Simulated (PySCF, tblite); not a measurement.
# C5H21NO5Si2, a solvent cluster: interaction energy and NMR shifts, part 4 of 4

tblite 0.8.0 and PySCF 2.14.0. Atoms count from 0, parts from 1. The steps go on from the part before.

### 5 Interaction energy: r2SCAN/pcseg-1

What the job is given:

```
{"job": {"kind": "inter", "xc": "r2SCAN", "basis": "pcseg-1", "scf": {"conv": 1e-08}}, "charge": 0, "multiplicity": 1, "parts": [{"atoms": "0-15", "charge": 0, "multiplicity": 1}, {"atoms": "16-21", "charge": 0, "multiplicity": 1}, {"atoms": "22-27", "charge": 0, "multiplicity": 1}, {"atoms": "28-33", "charge": 0, "multiplicity": 1}]}
C     -0.172348     1.326671     3.622917
C      0.266660     1.227990     2.196700
O      1.422416     0.976883     1.901477
Si    -1.068975     1.524801     0.856652
O     -0.739819     0.735255    -0.514699
Si     0.435446     0.393305    -1.623458
N      1.592543    -0.571312    -0.806842
H      0.667489     1.263561     4.310218
H     -0.861350     0.504548     3.802575
H     -0.716343     2.254645     3.769460
H     -1.015025     2.970486     0.565474
H     -2.412200     1.144069     1.267293
H     -0.284089    -0.463610    -2.571033
H      0.829553     1.671521    -2.209943
H      2.432253    -0.832267    -1.296671
H      1.826758    -0.287559     0.134563
C     -3.884381    -1.009899    -0.826910
O     -2.601930    -1.474473    -0.473673
H     -4.593849    -1.784912    -0.540650
H     -4.134844    -0.082178    -0.301143
H     -3.965817    -0.839000    -1.903979
H     -1.950295    -0.799832    -0.714271
C     -0.134588    -1.997330     1.821853
O     -1.200017    -1.075441     1.894215
H      0.671261    -1.617695     2.449114
H     -0.450146    -2.977144     2.198975
H      0.230015    -2.102182     0.796745
H     -1.863042    -1.350840     1.235246
C      2.371247     3.603063    -0.132726
O      2.915708     2.310470    -0.119004
H      2.851548     4.142192    -0.948711
H      1.288397     3.583579    -0.308110
H      2.565265     4.139219     0.803391
H      2.482938     1.800477     0.584672
```

Level: r2SCAN/pcseg-1 interaction energy, counterpoise and uncorrected, gas phase.

The log of the run:

```text
part 1, own basis, geometry of the cluster
final grid: 128024 points
cycle   1  E = -865.3803617207  dE =  7.200e-01  |g| = 1.076e+00  |ddm| = 4.118e+00
cycle   2  E = -864.2468128898  dE =  1.134e+00  |g| = 2.527e+00  |ddm| = 3.583e+00
cycle   3  E = -865.5722612959  dE = -1.325e+00  |g| = 4.073e-01  |ddm| = 2.982e+00
cycle   4  E = -865.6042744362  dE = -3.201e-02  |g| = 1.695e-01  |ddm| = 4.934e-01
cycle   5  E = -865.6093102712  dE = -5.036e-03  |g| = 5.591e-02  |ddm| = 1.701e-01
cycle   6  E = -865.6099455358  dE = -6.353e-04  |g| = 1.458e-02  |ddm| = 5.793e-02
cycle   7  E = -865.6099963838  dE = -5.085e-05  |g| = 4.124e-03  |ddm| = 2.059e-02
cycle   8  E = -865.6099999575  dE = -3.574e-06  |g| = 9.828e-04  |ddm| = 4.328e-03
cycle   9  E = -865.6100001749  dE = -2.173e-07  |g| = 2.038e-04  |ddm| = 1.120e-03
cycle  10  E = -865.6100001852  dE = -1.038e-08  |g| = 4.395e-05  |ddm| = 3.014e-04
cycle  11  E = -865.6100001858  dE = -5.275e-10  |g| = 1.295e-05  |ddm| = 7.883e-05
converged SCF energy = -865.6100001858

part 2, own basis, geometry of the cluster
final grid: 43904 points
cycle   1  E = -115.5625312393  dE =  5.928e-02  |g| = 5.779e-01  |ddm| = 2.061e+00
cycle   2  E = -115.4609396105  dE =  1.016e-01  |g| = 9.325e-01  |ddm| = 1.104e+00
cycle   3  E = -115.6261093062  dE = -1.652e-01  |g| = 5.816e-02  |ddm| = 7.283e-01
cycle   4  E = -115.6267155600  dE = -6.063e-04  |g| = 2.583e-02  |ddm| = 5.636e-02
cycle   5  E = -115.6268762752  dE = -1.607e-04  |g| = 4.279e-03  |ddm| = 2.257e-02
cycle   6  E = -115.6268802988  dE = -4.024e-06  |g| = 3.134e-04  |ddm| = 2.799e-03
cycle   7  E = -115.6268803210  dE = -2.216e-08  |g| = 7.740e-05  |ddm| = 3.642e-04
cycle   8  E = -115.6268803227  dE = -1.689e-09  |g| = 8.542e-06  |ddm| = 9.387e-05
converged SCF energy = -115.6268803227

part 3, own basis, geometry of the cluster
final grid: 43904 points
cycle   1  E = -115.5621183415  dE =  5.506e-02  |g| = 5.776e-01  |ddm| = 2.060e+00
cycle   2  E = -115.4589633362  dE =  1.032e-01  |g| = 9.362e-01  |ddm| = 1.106e+00
cycle   3  E = -115.6258221776  dE = -1.669e-01  |g| = 5.856e-02  |ddm| = 7.297e-01
cycle   4  E = -115.6264374000  dE = -6.152e-04  |g| = 2.602e-02  |ddm| = 5.670e-02
cycle   5  E = -115.6266006647  dE = -1.633e-04  |g| = 4.281e-03  |ddm| = 2.271e-02
cycle   6  E = -115.6266046810  dE = -4.016e-06  |g| = 3.218e-04  |ddm| = 2.805e-03
cycle   7  E = -115.6266047044  dE = -2.335e-08  |g| = 7.936e-05  |ddm| = 3.737e-04
cycle   8  E = -115.6266047062  dE = -1.767e-09  |g| = 8.743e-06  |ddm| = 9.540e-05
converged SCF energy = -115.6266047062

part 4, own basis, geometry of the cluster
final grid: 43904 points
cycle   1  E = -115.5625333263  dE =  6.338e-02  |g| = 5.774e-01  |ddm| = 2.062e+00
cycle   2  E = -115.4610269262  dE =  1.015e-01  |g| = 9.318e-01  |ddm| = 1.108e+00
cycle   3  E = -115.6261098797  dE = -1.651e-01  |g| = 5.707e-02  |ddm| = 7.311e-01
cycle   4  E = -115.6266877163  dE = -5.778e-04  |g| = 2.558e-02  |ddm| = 5.532e-02
cycle   5  E = -115.6268450040  dE = -1.573e-04  |g| = 4.337e-03  |ddm| = 2.244e-02
cycle   6  E = -115.6268491484  dE = -4.144e-06  |g| = 3.178e-04  |ddm| = 2.838e-03
cycle   7  E = -115.6268491712  dE = -2.276e-08  |g| = 7.955e-05  |ddm| = 3.699e-04
cycle   8  E = -115.6268491730  dE = -1.773e-09  |g| = 8.513e-06  |ddm| = 9.532e-05
converged SCF energy = -115.6268491730

part 1, own basis, relaxed alone
final grid: 128024 points
cycle   1  E = -865.3844898019  dE =  7.329e-01  |g| = 1.074e+00  |ddm| = 4.128e+00
cycle   2  E = -864.3170388058  dE =  1.067e+00  |g| = 2.471e+00  |ddm| = 3.462e+00
cycle   3  E = -865.5739674025  dE = -1.257e+00  |g| = 4.084e-01  |ddm| = 2.876e+00
cycle   4  E = -865.6068310038  dE = -3.286e-02  |g| = 1.559e-01  |ddm| = 4.729e-01
cycle   5  E = -865.6110433029  dE = -4.212e-03  |g| = 5.093e-02  |ddm| = 1.526e-01
cycle   6  E = -865.6115718247  dE = -5.285e-04  |g| = 1.358e-02  |ddm| = 5.313e-02
cycle   7  E = -865.6116157596  dE = -4.393e-05  |g| = 3.810e-03  |ddm| = 1.865e-02
cycle   8  E = -865.6116187925  dE = -3.033e-06  |g| = 9.164e-04  |ddm| = 3.948e-03
cycle   9  E = -865.6116189798  dE = -1.873e-07  |g| = 1.887e-04  |ddm| = 1.024e-03
cycle  10  E = -865.6116189888  dE = -9.077e-09  |g| = 4.160e-05  |ddm| = 2.894e-04
converged SCF energy = -865.6116189888

part 2, own basis, relaxed alone
final grid: 43904 points
cycle   1  E = -115.5624529847  dE =  6.504e-02  |g| = 5.788e-01  |ddm| = 2.063e+00
cycle   2  E = -115.4619421188  dE =  1.005e-01  |g| = 9.305e-01  |ddm| = 1.104e+00
cycle   3  E = -115.6261031627  dE = -1.642e-01  |g| = 5.764e-02  |ddm| = 7.277e-01
cycle   4  E = -115.6266978087  dE = -5.946e-04  |g| = 2.563e-02  |ddm| = 5.589e-02
cycle   5  E = -115.6268558475  dE = -1.580e-04  |g| = 4.281e-03  |ddm| = 2.241e-02
cycle   6  E = -115.6268598773  dE = -4.030e-06  |g| = 3.108e-04  |ddm| = 2.800e-03
cycle   7  E = -115.6268598991  dE = -2.180e-08  |g| = 7.724e-05  |ddm| = 3.623e-04
cycle   8  E = -115.6268599007  dE = -1.678e-09  |g| = 8.460e-06  |ddm| = 9.360e-05
converged SCF energy = -115.6268599007

part 3, own basis, relaxed alone: E = -115.6268599007 (as before)

part 4, own basis, relaxed alone: E = -115.6268599007 (as before)

cluster
final grid: 259736 points
cycle   1  E = -1212.5366660999  dE = -3.920e-02  |g| = 1.178e-01  |ddm| = 1.233e+00
cycle   2  E = -1212.5248503652  dE =  1.182e-02  |g| = 2.711e-01  |ddm| = 3.538e-01
cycle   3  E = -1212.5394756480  dE = -1.463e-02  |g| = 4.149e-02  |ddm| = 2.414e-01
cycle   4  E = -1212.5398038458  dE = -3.282e-04  |g| = 1.146e-02  |ddm| = 4.522e-02
cycle   5  E = -1212.5398297750  dE = -2.593e-05  |g| = 2.159e-03  |ddm| = 1.134e-02
cycle   6  E = -1212.5398306482  dE = -8.731e-07  |g| = 8.813e-04  |ddm| = 2.524e-03
cycle   7  E = -1212.5398308015  dE = -1.534e-07  |g| = 2.791e-04  |ddm| = 9.500e-04
cycle   8  E = -1212.5398308158  dE = -1.429e-08  |g| = 7.550e-05  |ddm| = 2.841e-04
cycle   9  E = -1212.5398308170  dE = -1.197e-09  |g| = 1.537e-05  |ddm| = 8.260e-05
converged SCF energy = -1212.5398308170

part 1 in the basis of the cluster
final grid: 259736 points
cycle   1  E = -865.6136664675  dE = -3.676e-03  |g| = 6.690e-03  |ddm| = 3.883e-01
cycle   2  E = -865.6136553634  dE =  1.110e-05  |g| = 1.031e-02  |ddm| = 1.856e-02
cycle   3  E = -865.6136759309  dE = -2.057e-05  |g| = 3.218e-03  |ddm| = 1.195e-02
cycle   4  E = -865.6136771272  dE = -1.196e-06  |g| = 2.119e-03  |ddm| = 4.156e-03
cycle   5  E = -865.6136780608  dE = -9.336e-07  |g| = 1.866e-04  |ddm| = 2.038e-03
cycle   6  E = -865.6136780687  dE = -7.916e-09  |g| = 4.689e-05  |ddm| = 2.863e-04
converged SCF energy = -865.6136780687

part 2 in the basis of the cluster
final grid: 259736 points
cycle   1  E = -115.6305919889  dE = -3.709e-03  |g| = 1.955e-02  |ddm| = 3.766e-01
cycle   2  E = -115.6304807623  dE =  1.112e-04  |g| = 3.173e-02  |ddm| = 3.799e-02
cycle   3  E = -115.6306664841  dE = -1.857e-04  |g| = 1.826e-03  |ddm| = 2.372e-02
cycle   4  E = -115.6306668458  dE = -3.617e-07  |g| = 1.126e-03  |ddm| = 1.922e-03
cycle   5  E = -115.6306671617  dE = -3.159e-07  |g| = 1.013e-04  |ddm| = 9.741e-04
cycle   6  E = -115.6306671640  dE = -2.257e-09  |g| = 9.806e-06  |ddm| = 8.991e-05
converged SCF energy = -115.6306671640

part 3 in the basis of the cluster
final grid: 259736 points
cycle   1  E = -115.6308614438  dE = -4.264e-03  |g| = 2.318e-02  |ddm| = 3.717e-01
cycle   2  E = -115.6306894373  dE =  1.720e-04  |g| = 3.863e-02  |ddm| = 4.579e-02
cycle   3  E = -115.6309655015  dE = -2.761e-04  |g| = 1.926e-03  |ddm| = 2.886e-02
cycle   4  E = -115.6309658978  dE = -3.962e-07  |g| = 1.224e-03  |ddm| = 2.024e-03
cycle   5  E = -115.6309662753  dE = -3.776e-07  |g| = 8.945e-05  |ddm| = 1.064e-03
cycle   6  E = -115.6309662771  dE = -1.791e-09  |g| = 8.854e-06  |ddm| = 9.463e-05
converged SCF energy = -115.6309662771

part 4 in the basis of the cluster
final grid: 259736 points
cycle   1  E = -115.6299545963  dE = -3.114e-03  |g| = 1.780e-02  |ddm| = 4.465e-01
cycle   2  E = -115.6298626824  dE =  9.191e-05  |g| = 2.904e-02  |ddm| = 3.628e-02
cycle   3  E = -115.6300183815  dE = -1.557e-04  |g| = 1.483e-03  |ddm| = 2.321e-02
cycle   4  E = -115.6300186033  dE = -2.218e-07  |g| = 9.552e-04  |ddm| = 1.766e-03
cycle   5  E = -115.6300188313  dE = -2.280e-07  |g| = 8.184e-05  |ddm| = 8.248e-04
cycle   6  E = -115.6300188329  dE = -1.550e-09  |g| = 8.725e-06  |ddm| = 8.640e-05
converged SCF energy = -115.6300188329

Interaction energy (kcal/mol)
  counterpoise      -21.649
  uncorrected       -31.074
  dispersion part     0.000
  deformation         1.170
  binding           -20.480

Decomposition of the uncorrected value (kcal/mol)
  electrostatic     -35.079
  Pauli              30.590
  orbital           -26.586
  dispersion          0.000

Charge of each part in the cluster: -0.011 0.010 0.019 -0.017
```

Run time: 3.5 min. Hardware: 1 thread of Intel Xeon 6975P-C, shared host; peak memory 0.85 GiB.

In short: -21.65 kcal/mol with counterpoise, basis-set superposition error 9.42.

### 6 Interaction energy: B97-D3(BJ)/3-21G

Same as in step 5 but for these lines:

```diff
@@ -1,2 +1,2 @@
-{"job": {"kind": "inter", "xc": "r2SCAN", "basis": "pcseg-1", "scf": {"conv": 1e-08}}, "charge": 0, "multiplicity": 1, "parts": [{"atoms": "0-15", "charge": 0, "multiplicity": 1}, {"atoms": "16-21", "charge": 0, "multiplicity": 1}, {"atoms": "22-27", "charge": 0, "multiplicity": 1}, {"atoms": "28-33", "charge": 0, "multiplicity": 1}]}
+{"job": {"kind": "inter", "xc": "B97-D3(BJ)", "basis": "3-21G", "scf": {"conv": 1e-06}}, "charge": 0, "multiplicity": 1, "parts": [{"atoms": "0-15", "charge": 0, "multiplicity": 1}, {"atoms": "16-21", "charge": 0, "multiplicity": 1}, {"atoms": "22-27", "charge": 0, "multiplicity": 1}, {"atoms": "28-33", "charge": 0, "multiplicity": 1}]}
 C     -0.172348     1.326671     3.622917
```

Level: B97-D3(BJ)/3-21G interaction energy, counterpoise and uncorrected, gas phase.

The log of the run:

```text
part 1, own basis, geometry of the cluster
final grid: 128024 points
cycle   1  E = -860.7227291432  dE =  4.433e-01  |g| = 1.237e+00  |ddm| = 3.825e+00
cycle   2  E = -858.6218437878  dE =  2.101e+00  |g| = 3.279e+00  |ddm| = 5.687e+00
cycle   3  E = -860.9779271273  dE = -2.356e+00  |g| = 4.404e-01  |ddm| = 5.035e+00
cycle   4  E = -861.0046663882  dE = -2.674e-02  |g| = 3.183e-01  |ddm| = 8.008e-01
cycle   5  E = -861.0231692437  dE = -1.850e-02  |g| = 9.866e-02  |ddm| = 3.607e-01
cycle   6  E = -861.0250798574  dE = -1.911e-03  |g| = 2.912e-02  |ddm| = 1.180e-01
cycle   7  E = -861.0252870615  dE = -2.072e-04  |g| = 7.737e-03  |ddm| = 3.985e-02
cycle   8  E = -861.0252995289  dE = -1.247e-05  |g| = 2.240e-03  |ddm| = 8.481e-03
cycle   9  E = -861.0253005990  dE = -1.070e-06  |g| = 4.038e-04  |ddm| = 2.612e-03
cycle  10  E = -861.0253006373  dE = -3.835e-08  |g| = 1.091e-04  |ddm| = 5.684e-04
converged SCF energy = -861.0253006373

part 2, own basis, geometry of the cluster
final grid: 43904 points
cycle   1  E = -114.9196806915  dE =  5.072e-02  |g| = 6.535e-01  |ddm| = 1.978e+00
cycle   2  E = -114.7548683007  dE =  1.648e-01  |g| = 1.123e+00  |ddm| = 1.854e+00
cycle   3  E = -114.9980250928  dE = -2.432e-01  |g| = 6.939e-02  |ddm| = 1.342e+00
cycle   4  E = -114.9988553458  dE = -8.303e-04  |g| = 4.065e-02  |ddm| = 9.920e-02
cycle   5  E = -114.9992660442  dE = -4.107e-04  |g| = 4.124e-03  |ddm| = 3.880e-02
cycle   6  E = -114.9992712349  dE = -5.191e-06  |g| = 3.988e-04  |ddm| = 6.767e-03
cycle   7  E = -114.9992712745  dE = -3.953e-08  |g| = 3.872e-05  |ddm| = 4.956e-04
converged SCF energy = -114.9992712745

part 3, own basis, geometry of the cluster
final grid: 43904 points
cycle   1  E = -114.9190138974  dE =  4.744e-02  |g| = 6.539e-01  |ddm| = 1.976e+00
cycle   2  E = -114.7513106145  dE =  1.677e-01  |g| = 1.129e+00  |ddm| = 1.858e+00
cycle   3  E = -114.9978707069  dE = -2.466e-01  |g| = 6.954e-02  |ddm| = 1.345e+00
cycle   4  E = -114.9986958569  dE = -8.251e-04  |g| = 4.104e-02  |ddm| = 9.899e-02
cycle   5  E = -114.9991149414  dE = -4.191e-04  |g| = 4.076e-03  |ddm| = 3.909e-02
cycle   6  E = -114.9991199676  dE = -5.026e-06  |g| = 4.059e-04  |ddm| = 6.638e-03
cycle   7  E = -114.9991200094  dE = -4.186e-08  |g| = 4.065e-05  |ddm| = 5.158e-04
converged SCF energy = -114.9991200094

part 4, own basis, geometry of the cluster
final grid: 43904 points
cycle   1  E = -114.9196819743  dE =  5.474e-02  |g| = 6.524e-01  |ddm| = 1.980e+00
cycle   2  E = -114.7547981916  dE =  1.649e-01  |g| = 1.123e+00  |ddm| = 1.855e+00
cycle   3  E = -114.9979166469  dE = -2.431e-01  |g| = 6.788e-02  |ddm| = 1.342e+00
cycle   4  E = -114.9987022783  dE = -7.856e-04  |g| = 4.024e-02  |ddm| = 9.799e-02
cycle   5  E = -114.9991041275  dE = -4.018e-04  |g| = 4.161e-03  |ddm| = 3.845e-02
cycle   6  E = -114.9991094254  dE = -5.298e-06  |g| = 4.054e-04  |ddm| = 6.839e-03
cycle   7  E = -114.9991094664  dE = -4.105e-08  |g| = 3.915e-05  |ddm| = 5.045e-04
converged SCF energy = -114.9991094664

part 1, own basis, relaxed alone
final grid: 128024 points
cycle   1  E = -860.7309641395  dE =  4.514e-01  |g| = 1.234e+00  |ddm| = 3.824e+00
cycle   2  E = -858.7586482072  dE =  1.972e+00  |g| = 3.204e+00  |ddm| = 5.475e+00
cycle   3  E = -860.9797937263  dE = -2.221e+00  |g| = 4.503e-01  |ddm| = 4.852e+00
cycle   4  E = -861.0102473548  dE = -3.045e-02  |g| = 3.024e-01  |ddm| = 7.766e-01
cycle   5  E = -861.0268279757  dE = -1.658e-02  |g| = 8.995e-02  |ddm| = 3.299e-01
cycle   6  E = -861.0284139102  dE = -1.586e-03  |g| = 2.763e-02  |ddm| = 1.098e-01
cycle   7  E = -861.0285999353  dE = -1.860e-04  |g| = 7.089e-03  |ddm| = 3.673e-02
cycle   8  E = -861.0286103574  dE = -1.042e-05  |g| = 2.060e-03  |ddm| = 7.871e-03
cycle   9  E = -861.0286112625  dE = -9.051e-07  |g| = 3.602e-04  |ddm| = 2.357e-03
converged SCF energy = -861.0286112625

part 2, own basis, relaxed alone
final grid: 43904 points
cycle   1  E = -114.9194497000  dE =  5.601e-02  |g| = 6.541e-01  |ddm| = 1.980e+00
cycle   2  E = -114.7568384705  dE =  1.626e-01  |g| = 1.119e+00  |ddm| = 1.851e+00
cycle   3  E = -114.9976600699  dE = -2.408e-01  |g| = 6.897e-02  |ddm| = 1.339e+00
cycle   4  E = -114.9984827929  dE = -8.227e-04  |g| = 4.032e-02  |ddm| = 9.886e-02
cycle   5  E = -114.9988864657  dE = -4.037e-04  |g| = 4.134e-03  |ddm| = 3.855e-02
cycle   6  E = -114.9988916972  dE = -5.231e-06  |g| = 3.950e-04  |ddm| = 6.805e-03
cycle   7  E = -114.9988917357  dE = -3.848e-08  |g| = 3.798e-05  |ddm| = 4.890e-04
converged SCF energy = -114.9988917357

part 3, own basis, relaxed alone: E = -114.9988917357 (as before)

part 4, own basis, relaxed alone: E = -114.9988917357 (as before)

cluster
final grid: 259736 points
cycle   1  E = -1206.0825113207  dE = -8.164e-02  |g| = 1.267e-01  |ddm| = 1.704e+00
cycle   2  E = -1206.0601671279  dE =  2.234e-02  |g| = 3.580e-01  |ddm| = 4.750e-01
cycle   3  E = -1206.0860029067  dE = -2.584e-02  |g| = 3.999e-02  |ddm| = 3.344e-01
cycle   4  E = -1206.0863121072  dE = -3.092e-04  |g| = 1.222e-02  |ddm| = 5.150e-02
cycle   5  E = -1206.0863423843  dE = -3.028e-05  |g| = 2.646e-03  |ddm| = 1.361e-02
cycle   6  E = -1206.0863437538  dE = -1.370e-06  |g| = 1.156e-03  |ddm| = 3.778e-03
cycle   7  E = -1206.0863440048  dE = -2.510e-07  |g| = 2.662e-04  |ddm| = 1.328e-03
converged SCF energy = -1206.0863440048

part 1 in the basis of the cluster
final grid: 259736 points
cycle   1  E = -861.0403729960  dE = -1.509e-02  |g| = 2.651e-02  |ddm| = 5.049e-01
cycle   2  E = -861.0399493278  dE =  4.237e-04  |g| = 5.321e-02  |ddm| = 8.777e-02
cycle   3  E = -861.0404801724  dE = -5.308e-04  |g| = 1.333e-02  |ddm| = 6.268e-02
cycle   4  E = -861.0405186863  dE = -3.851e-05  |g| = 2.393e-03  |ddm| = 1.297e-02
cycle   5  E = -861.0405197426  dE = -1.056e-06  |g| = 9.242e-04  |ddm| = 3.665e-03
cycle   6  E = -861.0405199210  dE = -1.784e-07  |g| = 2.959e-04  |ddm| = 1.545e-03
converged SCF energy = -861.0405199210

part 2 in the basis of the cluster
final grid: 259736 points
cycle   1  E = -115.0111321694  dE = -1.186e-02  |g| = 5.010e-02  |ddm| = 4.559e-01
cycle   2  E = -115.0102896715  dE =  8.425e-04  |g| = 8.589e-02  |ddm| = 1.105e-01
cycle   3  E = -115.0115807746  dE = -1.291e-03  |g| = 3.835e-03  |ddm| = 6.845e-02
cycle   4  E = -115.0115835471  dE = -2.772e-06  |g| = 1.893e-03  |ddm| = 5.126e-03
cycle   5  E = -115.0115844513  dE = -9.042e-07  |g| = 1.263e-04  |ddm| = 1.750e-03
converged SCF energy = -115.0115844513

part 3 in the basis of the cluster
final grid: 259736 points
cycle   1  E = -115.0146355598  dE = -1.553e-02  |g| = 6.748e-02  |ddm| = 5.750e-01
cycle   2  E = -115.0130252645  dE =  1.610e-03  |g| = 1.177e-01  |ddm| = 1.536e-01
cycle   3  E = -115.0154408092  dE = -2.416e-03  |g| = 5.022e-03  |ddm| = 9.479e-02
cycle   4  E = -115.0154455968  dE = -4.788e-06  |g| = 2.462e-03  |ddm| = 6.529e-03
cycle   5  E = -115.0154471246  dE = -1.528e-06  |g| = 2.009e-04  |ddm| = 2.311e-03
cycle   6  E = -115.0154471387  dE = -1.404e-08  |g| = 1.366e-05  |ddm| = 3.361e-04
converged SCF energy = -115.0154471387

part 4 in the basis of the cluster
final grid: 259736 points
cycle   1  E = -115.0072711523  dE = -8.175e-03  |g| = 3.042e-02  |ddm| = 5.004e-01
cycle   2  E = -115.0069712730  dE =  2.999e-04  |g| = 5.187e-02  |ddm| = 7.205e-02
cycle   3  E = -115.0074439752  dE = -4.727e-04  |g| = 2.178e-03  |ddm| = 4.403e-02
cycle   4  E = -115.0074448090  dE = -8.338e-07  |g| = 1.185e-03  |ddm| = 2.985e-03
cycle   5  E = -115.0074451655  dE = -3.566e-07  |g| = 6.351e-05  |ddm| = 1.092e-03
converged SCF energy = -115.0074451655

Interaction energy (kcal/mol)
  counterpoise      -27.745
  uncorrected       -60.525
  dispersion part   -20.625
  deformation         1.603
  binding           -26.142

Decomposition of the uncorrected value (kcal/mol)
  electrostatic     -30.329
  Pauli              44.067
  orbital           -53.638
  dispersion        -20.625

Charge of each part in the cluster: -0.006 0.009 0.014 -0.018
```

Wall time 56 s (1 thread of Intel Xeon 6975P-C, shared host); peak memory 0.81 GiB.

Counterpoise interaction energy: -27.75 kcal/mol.

### 7 Side by side

Energies in kcal/mol, with wall time:

```csv
run,counterpoise,BSSE,electrostatic,Pauli,orbital,dispersion,time
PBE0-D3(BJ)/def2-SVP,-24.72,14.51,-31.70,33.73,-32.00,-9.26,5.2 min
r2SCAN/pcseg-1,-21.65,9.42,-35.08,30.59,-26.59,–,3.5 min
B97-D3(BJ)/3-21G,-27.75,32.78,-30.33,44.07,-53.64,-20.62,56 s
```

### 8 Results

What follows sums up all 4 parts.

| quantity | value |
| --- | --- |
| binding energy (GFN2-xTB) | -23.41 kcal/mol |
| interaction energy, counterpoise (PBE0-D3(BJ)/def2-SVP) | -24.72 kcal/mol |
| superposition error | 14.51 kcal/mol |
| binding energy (with deformation) | -23.24 kcal/mol |
| 13C shifts against TMS (PBE0/pcSseg-1) | 256.2, 53.1, 52.9, 51.5, 36.6 ppm |
| 1H shifts against TMS (PBE0/pcSseg-1) | 5.46, 5.23, 5.02, 5.00, 4.14, 4.12, 3.77, 3.77, 3.70, 3.55, 3.52, 3.47, 3.43, 3.25 ppm and more |
| 17O shifts against H2O (PBE0/pcSseg-1) | 704.9, 35.2, 30.9, 7.3, 3.7 ppm |
| 29Si shifts against TMS (PBE0/pcSseg-1) | -23.3, -52.9 ppm |
| 15N shifts against NH3 (PBE0/pcSseg-1) | 31.1 ppm |
| largest proton shift on binding | H27, +4.43 ppm |
| range of the interaction energy over the runs of this table | -27.75 to -21.65 kcal/mol |

**Reading.** The xTB geometry did not reach its force threshold. At its xTB geometry the search ends with the contact H27···O17 (hydrogen bond, 1.87 Å); 3 starts can't prove it the lowest minimum. Further contacts there: H33···O2 (hydrogen bond, 1.88 Å), H21···O4 (hydrogen bond, 1.97 Å). The attractive terms split as orbital 44 %, electrostatic 43 %, dispersion 13 %, against 33.73 kcal/mol of Pauli repulsion. The terms sum to the uncorrected energy, so the orbital term holds the superposition error. The superposition error is 59 % of the corrected value, so this basis is small for the task. Pairs sum to -22.50 kcal/mol; the many-body rest, -2.22, is cooperative. The geometry is that of tight binding, not a minimum at this level, so the binding values are rough. A part with a negative deformation was relaxed at another level. At PBE0/pcSseg-1: Shielding is most anisotropic at O2 (span 1414 ppm, paramagnetic term -777 ppm). On binding (GIAO PBE0/pcSseg-1 NMR shielding, non-relativistic, gas phase), H27 moves most among the protons, 4.43 ppm downfield. The interaction energy runs from -27.75 (B97-D3(BJ)/3-21G) to -21.65 kcal/mol (r2SCAN/pcseg-1). Some runs hold a dispersion term and some don't. A small split-valence basis is among them.
